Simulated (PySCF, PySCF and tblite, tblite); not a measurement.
# C8H13Cl: conformers and averaged spectra, part 2 of 4

PySCF and tblite. Atoms count from 0. The steps go on from the part before.

### Step 6. Shieldings, conformer 2: WP04/pcSseg-1 in acetonitrile

Job settings and geometry (Å):

```
{"job": {"xc": "WP04", "basis": "pcSseg-1", "solvent": "acetonitrile", "kind": "nmr", "pop": false}, "charge": 0, "multiplicity": 1}
C      2.465268    -0.650029     0.003514
C      1.390748     0.088563    -0.788066
C      0.255661     0.641048     0.063738
Cl     0.976921     1.724747     1.318489
C     -0.743716     1.504435    -0.722754
C     -2.001499     1.381642     0.084982
C     -1.928895     0.382839     0.947218
C     -0.630851    -0.371640     0.823199
C     -0.892053    -1.675781     0.062651
H      2.940808     0.020764     0.713720
H      3.226297    -1.030423    -0.673917
H      2.045104    -1.487189     0.554428
H      1.854084     0.925567    -1.316583
H      0.960044    -0.578640    -1.537502
H     -0.404093     2.535209    -0.824180
H     -0.889715     1.099080    -1.728886
H     -2.832297     2.050036    -0.057157
H     -2.694954     0.071495     1.635011
H     -0.199214    -0.611880     1.798011
H     -1.304147    -1.466434    -0.921664
H      0.013412    -2.264758    -0.050241
H     -1.617324    -2.269267     0.615140
```

What it wrote:

```text
coarse grid: 18376 points
cycle   1  E = -784.9106383679  dE =  8.519e-01  |g| = 7.796e-01  |ddm| = 4.285e+00
cycle   2  E = -784.8707710170  dE =  3.987e-02  |g| = 8.685e-01  |ddm| = 1.453e+00
cycle   3  E = -785.0610064929  dE = -1.902e-01  |g| = 7.640e-02  |ddm| = 7.944e-01
cycle   4  E = -785.0620432887  dE = -1.037e-03  |g| = 3.493e-02  |ddm| = 1.024e-01
cycle   5  E = -785.0622850427  dE = -2.418e-04  |g| = 1.496e-02  |ddm| = 3.749e-02
cycle   6  E = -785.0623377958  dE = -5.275e-05  |g| = 4.038e-03  |ddm| = 1.370e-02
cycle   7  E = -785.0623415964  dE = -3.801e-06  |g| = 6.293e-04  |ddm| = 3.652e-03
final grid: 171248 points
cycle   8  E = -785.1424765023  dE = -1.307e-04  |g| = 1.022e-02  |ddm| = 5.989e-02
cycle   9  E = -785.1424577322  dE =  1.877e-05  |g| = 1.328e-02  |ddm| = 2.151e-02
cycle  10  E = -785.1425031437  dE = -4.541e-05  |g| = 1.726e-03  |ddm| = 1.346e-02
cycle  11  E = -785.1425037844  dE = -6.407e-07  |g| = 5.276e-04  |ddm| = 1.928e-03
cycle  12  E = -785.1425038457  dE = -6.131e-08  |g| = 1.735e-04  |ddm| = 4.883e-04
cycle  13  E = -785.1425038519  dE = -6.210e-09  |g| = 6.978e-05  |ddm| = 1.837e-04
cycle  14  E = -785.1425038531  dE = -1.166e-09  |g| = 1.227e-05  |ddm| = 5.983e-05
cycle  15  E = -785.1425038531  dE = -3.729e-11  |g| = 2.189e-06  |ddm| = 1.457e-05
converged SCF energy = -785.1425038531

GIAO shielding tensors (ppm)
atom      isotropic    diamagn.    paramagn.     s11        s22        s33       span
  0 C      160.804     247.628     -86.824    151.849    156.492    174.070     22.221
  1 C      138.899     247.817    -108.918    125.084    135.473    156.140     31.055
  2 C       79.634     250.845    -171.211     57.672     73.118    108.111     50.438
  3 Cl     704.182    1154.398    -450.216    396.218    638.684   1077.645    681.427
  4 C      120.932     249.891    -128.959    100.702    112.286    149.807     49.105
  5 C       40.182     256.224    -216.042    -67.961     54.677    133.831    201.792
  6 C       30.626     257.170    -226.544    -77.412     41.565    127.726    205.138
  7 C      116.398     247.750    -131.352    104.136    107.877    137.182     33.046
  8 C      155.208     249.621     -94.413    143.279    150.559    171.785     28.506
  9 H       30.399      30.729      -0.330     25.104     31.324     34.771      9.667
 10 H       30.906      27.581       3.325     26.540     27.680     38.498     11.959
 11 H       30.876      32.217      -1.340     26.058     30.901     35.670      9.612
 12 H       30.056      31.200      -1.144     25.253     29.774     35.143      9.890
 13 H       30.002      33.435      -3.433     26.611     28.884     34.511      7.900
 14 H       29.256      31.265      -2.009     25.519     28.166     34.084      8.565
 15 H       29.060      31.915      -2.855     25.895     27.354     33.931      8.036
 16 H       26.227      30.572      -4.344     24.593     25.938     28.151      3.558
 17 H       26.049      31.930      -5.881     24.978     26.317     26.852      1.874
 18 H       29.087      33.314      -4.228     25.674     29.379     32.208      6.534
 19 H       31.339      32.610      -1.271     27.590     30.190     36.237      8.647
 20 H       30.634      32.497      -1.863     25.389     30.672     35.841     10.453
 21 H       30.838      29.686       1.152     26.340     28.499     37.674     11.334
```

Run time: 40 s. Hardware: 1 thread of Arm Neoverse V2, shared host; peak memory 1.3 GiB.

This run: HOMO -8.20 eV, LUMO -1.59 eV; dipole 3.16 D.

### Step 7. Single-point energy, conformer 2: PBE0/def2-SVP in acetonitrile

The job, as its differences from that of step 6:

```diff
@@ -1,2 +1,2 @@
-{"job": {"xc": "WP04", "basis": "pcSseg-1", "solvent": "acetonitrile", "kind": "nmr", "pop": false}, "charge": 0, "multiplicity": 1}
+{"job": {"xc": "PBE0", "basis": "def2-SVP", "solvent": "acetonitrile", "kind": "sp"}, "charge": 0, "multiplicity": 1}
 C      2.465268    -0.650029     0.003514
```

What it wrote:

```text
coarse grid: 18376 points
cycle   1  E = -771.8277895785  dE =  1.029e+00  |g| = 4.371e-01  |ddm| = 4.887e+00
cycle   2  E = -771.8305378994  dE = -2.748e-03  |g| = 4.463e-01  |ddm| = 9.826e-01
cycle   3  E = -771.8804695489  dE = -4.993e-02  |g| = 4.492e-02  |ddm| = 4.818e-01
cycle   4  E = -771.8808029938  dE = -3.334e-04  |g| = 2.628e-02  |ddm| = 8.576e-02
cycle   5  E = -771.8809682628  dE = -1.653e-04  |g| = 6.118e-03  |ddm| = 3.996e-02
cycle   6  E = -771.8809773971  dE = -9.134e-06  |g| = 1.367e-03  |ddm| = 1.033e-02
final grid: 171248 points
cycle   7  E = -771.9753669755  dE = -7.092e-05  |g| = 9.303e-03  |ddm| = 6.342e-02
cycle   8  E = -771.9753596789  dE =  7.297e-06  |g| = 1.079e-02  |ddm| = 2.523e-02
cycle   9  E = -771.9753901703  dE = -3.049e-05  |g| = 1.162e-03  |ddm| = 1.473e-02
cycle  10  E = -771.9753904845  dE = -3.141e-07  |g| = 2.721e-04  |ddm| = 1.830e-03
cycle  11  E = -771.9753905018  dE = -1.736e-08  |g| = 6.718e-05  |ddm| = 3.625e-04
cycle  12  E = -771.9753905029  dE = -1.036e-09  |g| = 2.069e-05  |ddm| = 1.194e-04
cycle  13  E = -771.9753905029  dE = -9.413e-11  |g| = 4.922e-06  |ddm| = 2.902e-05
converged SCF energy = -771.9753905029
```

Run time: 16 s. Hardware: 1 thread of Arm Neoverse V2, shared host.

This run: HOMO -7.05 eV, LUMO 0.61 eV; dipole 2.81 D.

### Step 8. Shieldings, conformer 3: WP04/pcSseg-1 in acetonitrile

Job settings and geometry (Å):

```
{"job": {"xc": "WP04", "basis": "pcSseg-1", "solvent": "acetonitrile", "kind": "nmr", "pop": false}, "charge": 0, "multiplicity": 1}
C     -2.542778    -0.469554     0.323809
C     -1.036866    -0.633672     0.506019
C     -0.189155    -0.029885    -0.614078
Cl    -0.670872    -0.806161    -2.160369
C     -0.348379     1.499516    -0.699482
C      0.825125     2.005103     0.085569
C      1.736640     1.064284     0.257919
C      1.334797    -0.229641    -0.396517
C      1.762380    -1.471852     0.376053
H     -2.858775    -0.890412    -0.627136
H     -2.845105     0.574020     0.356058
H     -3.063056    -0.993983     1.121849
H     -0.727102    -0.159784     1.440944
H     -0.819826    -1.700305     0.573217
H     -0.278889     1.838382    -1.736809
H     -1.300696     1.845374    -0.301517
H      0.879308     3.024959     0.424156
H      2.679286     1.164968     0.765904
H      1.811014    -0.273095    -1.385373
H      2.848634    -1.530797     0.383688
H      1.416184    -1.437624     1.405665
H      1.377719    -2.370457    -0.100418
```

What it wrote:

```text
coarse grid: 18376 points
cycle   1  E = -784.9085599971  dE =  8.490e-01  |g| = 7.787e-01  |ddm| = 4.280e+00
cycle   2  E = -784.8711416925  dE =  3.742e-02  |g| = 8.612e-01  |ddm| = 1.433e+00
cycle   3  E = -785.0588672419  dE = -1.877e-01  |g| = 7.188e-02  |ddm| = 7.695e-01
cycle   4  E = -785.0598755609  dE = -1.008e-03  |g| = 2.572e-02  |ddm| = 9.526e-02
cycle   5  E = -785.0599937853  dE = -1.182e-04  |g| = 1.130e-02  |ddm| = 3.003e-02
cycle   6  E = -785.0600219096  dE = -2.812e-05  |g| = 4.059e-03  |ddm| = 1.102e-02
cycle   7  E = -785.0600259353  dE = -4.026e-06  |g| = 5.691e-04  |ddm| = 3.533e-03
final grid: 171248 points
cycle   8  E = -785.1417992842  dE = -1.294e-04  |g| = 1.016e-02  |ddm| = 6.235e-02
cycle   9  E = -785.1417816442  dE =  1.764e-05  |g| = 1.307e-02  |ddm| = 2.129e-02
cycle  10  E = -785.1418259073  dE = -4.426e-05  |g| = 1.568e-03  |ddm| = 1.306e-02
cycle  11  E = -785.1418264130  dE = -5.057e-07  |g| = 4.915e-04  |ddm| = 1.866e-03
cycle  12  E = -785.1418264672  dE = -5.421e-08  |g| = 1.378e-04  |ddm| = 4.560e-04
cycle  13  E = -785.1418264707  dE = -3.545e-09  |g| = 6.266e-05  |ddm| = 1.578e-04
cycle  14  E = -785.1418264717  dE = -9.529e-10  |g| = 1.377e-05  |ddm| = 5.452e-05
converged SCF energy = -785.1418264717

GIAO shielding tensors (ppm)
atom      isotropic    diamagn.    paramagn.     s11        s22        s33       span
  0 C      162.465     246.554     -84.089    152.940    158.977    175.476     22.536
  1 C      141.090     249.045    -107.956    129.932    139.097    154.241     24.308
  2 C       84.589     250.334    -165.746     61.763     69.412    122.591     60.828
  3 Cl     742.340    1154.323    -411.984    523.839    637.123   1066.056    542.217
  4 C      124.167     250.725    -126.558     94.977    123.349    154.174     59.197
  5 C       39.537     256.632    -217.095    -69.638     53.621    134.627    204.265
  6 C       33.029     256.526    -223.496    -74.272     50.448    122.912    197.183
  7 C      114.189     248.647    -134.458     90.634    110.832    141.100     50.467
  8 C      159.128     248.475     -89.348    152.669    154.908    169.807     17.137
  9 H       30.639      30.473       0.166     25.249     31.714     34.953      9.704
 10 H       30.853      30.798       0.056     25.844     30.064     36.651     10.807
 11 H       30.957      27.785       3.172     26.315     28.112     38.444     12.129
 12 H       30.332      33.992      -3.660     25.563     30.579     34.854      9.291
 13 H       30.391      33.570      -3.179     24.826     31.691     34.656      9.830
 14 H       29.129      31.215      -2.086     24.952     28.962     33.474      8.523
 15 H       29.016      32.869      -3.854     24.417     29.648     32.982      8.564
 16 H       26.286      31.383      -5.097     24.596     26.153     28.107      3.511
 17 H       26.349      32.434      -6.085     24.571     27.100     27.377      2.806
 18 H       28.659      32.375      -3.716     25.669     28.499     31.810      6.141
 19 H       30.657      28.585       2.072     26.284     27.884     37.803     11.518
 20 H       31.042      32.185      -1.142     26.758     30.504     35.864      9.105
 21 H       30.704      31.243      -0.539     26.092     30.212     35.809      9.717
```

Wall time 38 s (1 thread of Arm Neoverse V2, shared host); peak memory 1.2 GiB.

In short: HOMO -8.18 eV, LUMO -1.64 eV; dipole 2.73 D.

### Step 9. Single-point energy, conformer 3: PBE0/def2-SVP in acetonitrile

The job, as its differences from that of step 8:

```diff
@@ -1,2 +1,2 @@
-{"job": {"xc": "WP04", "basis": "pcSseg-1", "solvent": "acetonitrile", "kind": "nmr", "pop": false}, "charge": 0, "multiplicity": 1}
+{"job": {"xc": "PBE0", "basis": "def2-SVP", "solvent": "acetonitrile", "kind": "sp"}, "charge": 0, "multiplicity": 1}
 C     -2.542778    -0.469554     0.323809
```

What it wrote:

```text
coarse grid: 18376 points
cycle   1  E = -771.8248245400  dE =  1.026e+00  |g| = 4.390e-01  |ddm| = 4.861e+00
cycle   2  E = -771.8270766794  dE = -2.252e-03  |g| = 4.502e-01  |ddm| = 9.751e-01
cycle   3  E = -771.8778197649  dE = -5.074e-02  |g| = 4.519e-02  |ddm| = 4.814e-01
cycle   4  E = -771.8781610529  dE = -3.413e-04  |g| = 2.615e-02  |ddm| = 8.639e-02
cycle   5  E = -771.8783244304  dE = -1.634e-04  |g| = 6.070e-03  |ddm| = 3.917e-02
cycle   6  E = -771.8783336495  dE = -9.219e-06  |g| = 1.012e-03  |ddm| = 1.049e-02
final grid: 171248 points
cycle   7  E = -771.9740641573  dE = -7.067e-05  |g| = 9.301e-03  |ddm| = 6.470e-02
cycle   8  E = -771.9740572900  dE =  6.867e-06  |g| = 1.072e-02  |ddm| = 2.457e-02
cycle   9  E = -771.9740876371  dE = -3.035e-05  |g| = 1.163e-03  |ddm| = 1.412e-02
cycle  10  E = -771.9740879511  dE = -3.140e-07  |g| = 2.717e-04  |ddm| = 1.818e-03
cycle  11  E = -771.9740879686  dE = -1.744e-08  |g| = 6.578e-05  |ddm| = 3.681e-04
cycle  12  E = -771.9740879696  dE = -1.022e-09  |g| = 1.544e-05  |ddm| = 1.127e-04
cycle  13  E = -771.9740879697  dE = -6.025e-11  |g| = 3.715e-06  |ddm| = 2.314e-05
converged SCF energy = -771.9740879697
```

Wall time 16 s (1 thread of Arm Neoverse V2, shared host).

In short: HOMO -7.01 eV, LUMO 0.56 eV; dipole 2.38 D.

### Step 10. Shieldings, conformer 4: WP04/pcSseg-1 in acetonitrile

Job settings and geometry (Å):

```
{"job": {"xc": "WP04", "basis": "pcSseg-1", "solvent": "acetonitrile", "kind": "nmr", "pop": false}, "charge": 0, "multiplicity": 1}
C     -1.864225    -0.716898     0.207047
C     -0.941864    -0.708682    -1.008813
C      0.227693     0.273441    -0.922349
Cl     1.043296     0.215860    -2.525630
C     -0.240296     1.705145    -0.610950
C     -0.033093     1.801599     0.872458
C      0.774736     0.851152     1.311377
C      1.264398    -0.022522     0.187437
C      1.491794    -1.486538     0.542684
H     -2.630682    -1.476184     0.067872
H     -2.356740     0.242823     0.335292
H     -1.322089    -0.938425     1.121239
H     -0.545918    -1.712095    -1.173178
H     -1.531231    -0.444456    -1.890967
H      0.392786     2.435554    -1.123204
H     -1.269892     1.883001    -0.921239
H     -0.490527     2.579628     1.458120
H      1.105484     0.703107     2.324253
H      2.228917     0.382760    -0.150091
H      2.297064    -1.558287     1.270745
H      0.605349    -1.945213     0.970325
H      1.784627    -2.045385    -0.343276
```

What it wrote:

```text
coarse grid: 18376 points
cycle   1  E = -784.9086802324  dE =  8.507e-01  |g| = 7.795e-01  |ddm| = 4.288e+00
cycle   2  E = -784.8618714853  dE =  4.681e-02  |g| = 8.839e-01  |ddm| = 1.454e+00
cycle   3  E = -785.0577227125  dE = -1.959e-01  |g| = 9.128e-02  |ddm| = 8.190e-01
cycle   4  E = -785.0594221944  dE = -1.699e-03  |g| = 2.810e-02  |ddm| = 1.273e-01
cycle   5  E = -785.0595585744  dE = -1.364e-04  |g| = 1.280e-02  |ddm| = 3.259e-02
cycle   6  E = -785.0595951668  dE = -3.659e-05  |g| = 4.350e-03  |ddm| = 1.356e-02
cycle   7  E = -785.0595996687  dE = -4.502e-06  |g| = 8.735e-04  |ddm| = 3.972e-03
final grid: 171248 points
cycle   8  E = -785.1398275975  dE = -1.395e-04  |g| = 9.842e-03  |ddm| = 6.730e-02
cycle   9  E = -785.1398098326  dE =  1.776e-05  |g| = 1.285e-02  |ddm| = 1.998e-02
cycle  10  E = -785.1398519869  dE = -4.215e-05  |g| = 1.656e-03  |ddm| = 1.270e-02
cycle  11  E = -785.1398525366  dE = -5.496e-07  |g| = 6.129e-04  |ddm| = 1.990e-03
cycle  12  E = -785.1398526221  dE = -8.559e-08  |g| = 1.732e-04  |ddm| = 5.669e-04
cycle  13  E = -785.1398526281  dE = -5.944e-09  |g| = 7.473e-05  |ddm| = 1.935e-04
cycle  14  E = -785.1398526294  dE = -1.340e-09  |g| = 1.404e-05  |ddm| = 6.794e-05
cycle  15  E = -785.1398526295  dE = -4.547e-11  |g| = 2.391e-06  |ddm| = 1.610e-05
converged SCF energy = -785.1398526295

GIAO shielding tensors (ppm)
atom      isotropic    diamagn.    paramagn.     s11        s22        s33       span
  0 C      158.062     249.733     -91.671    150.617    156.168    167.400     16.783
  1 C      135.274     248.047    -112.773    116.878    132.731    156.213     39.335
  2 C       85.209     248.717    -163.508     62.278     72.061    121.288     59.010
  3 Cl     701.131    1152.999    -451.869    425.868    603.339   1074.184    648.316
  4 C      122.184     250.966    -128.782     95.161    121.298    150.094     54.933
  5 C       38.816     256.834    -218.018    -70.573     50.671    136.350    206.923
  6 C       32.139     256.534    -224.395    -75.169     47.324    124.262    199.432
  7 C      116.304     249.026    -132.723     94.783    113.462    140.667     45.884
  8 C      160.427     248.325     -87.898    153.893    155.388    172.001     18.108
  9 H       30.996      28.447       2.549     26.533     27.824     38.632     12.099
 10 H       31.196      32.140      -0.944     26.726     30.719     36.143      9.417
 11 H       31.081      33.476      -2.395     26.452     31.927     34.865      8.413
 12 H       29.991      32.357      -2.366     27.084     29.527     33.363      6.279
 13 H       30.214      30.927      -0.712     25.188     30.827     34.628      9.440
 14 H       28.893      30.669      -1.777     24.657     28.651     33.370      8.713
 15 H       29.179      32.156      -2.977     26.515     27.418     33.604      7.089
 16 H       26.268      31.878      -5.610     24.656     26.007     28.140      3.485
 17 H       26.324      33.091      -6.767     24.503     27.133     27.336      2.832
 18 H       28.724      32.027      -3.303     26.015     28.236     31.921      5.905
 19 H       30.630      28.875       1.755     26.347     27.745     37.797     11.450
 20 H       30.886      32.488      -1.602     26.091     31.204     35.363      9.273
 21 H       30.645      30.590       0.055     26.049     29.981     35.904      9.854
```

Wall time 39 s (1 thread of Arm Neoverse V2, shared host); peak memory 1.2 GiB.

In short: HOMO -8.11 eV, LUMO -1.66 eV; dipole 2.89 D.

### Step 11. Single-point energy, conformer 4: PBE0/def2-SVP in acetonitrile

The job, as its differences from that of step 10:

```diff
@@ -1,2 +1,2 @@
-{"job": {"xc": "WP04", "basis": "pcSseg-1", "solvent": "acetonitrile", "kind": "nmr", "pop": false}, "charge": 0, "multiplicity": 1}
+{"job": {"xc": "PBE0", "basis": "def2-SVP", "solvent": "acetonitrile", "kind": "sp"}, "charge": 0, "multiplicity": 1}
 C     -1.864225    -0.716898     0.207047
```

What it wrote:

```text
coarse grid: 18376 points
cycle   1  E = -771.8246435258  dE =  1.030e+00  |g| = 4.391e-01  |ddm| = 4.890e+00
cycle   2  E = -771.8250100222  dE = -3.665e-04  |g| = 4.579e-01  |ddm| = 1.011e+00
cycle   3  E = -771.8773603876  dE = -5.235e-02  |g| = 4.359e-02  |ddm| = 5.184e-01
cycle   4  E = -771.8777197511  dE = -3.594e-04  |g| = 2.146e-02  |ddm| = 8.214e-02
cycle   5  E = -771.8778221645  dE = -1.024e-04  |g| = 7.210e-03  |ddm| = 3.466e-02
cycle   6  E = -771.8778349658  dE = -1.280e-05  |g| = 1.193e-03  |ddm| = 1.234e-02
cycle   7  E = -771.8778352981  dE = -3.323e-07  |g| = 2.960e-04  |ddm| = 1.581e-03
final grid: 171248 points
cycle   8  E = -771.9724487804  dE = -7.718e-05  |g| = 8.823e-03  |ddm| = 7.562e-02
cycle   9  E = -771.9724422563  dE =  6.524e-06  |g| = 1.023e-02  |ddm| = 2.360e-02
cycle  10  E = -771.9724696132  dE = -2.736e-05  |g| = 1.242e-03  |ddm| = 1.420e-02
cycle  11  E = -771.9724699669  dE = -3.537e-07  |g| = 3.003e-04  |ddm| = 2.162e-03
cycle  12  E = -771.9724699875  dE = -2.062e-08  |g| = 8.403e-05  |ddm| = 4.204e-04
cycle  13  E = -771.9724699891  dE = -1.615e-09  |g| = 2.653e-05  |ddm| = 1.380e-04
cycle  14  E = -771.9724699893  dE = -1.578e-10  |g| = 8.807e-06  |ddm| = 3.444e-05
converged SCF energy = -771.9724699893
```

Run time: 16 s. Hardware: 1 thread of Arm Neoverse V2, shared host.

Key values: HOMO -6.92 eV, LUMO 0.53 eV; dipole 2.49 D.

(Continued in part 3 of 4.)
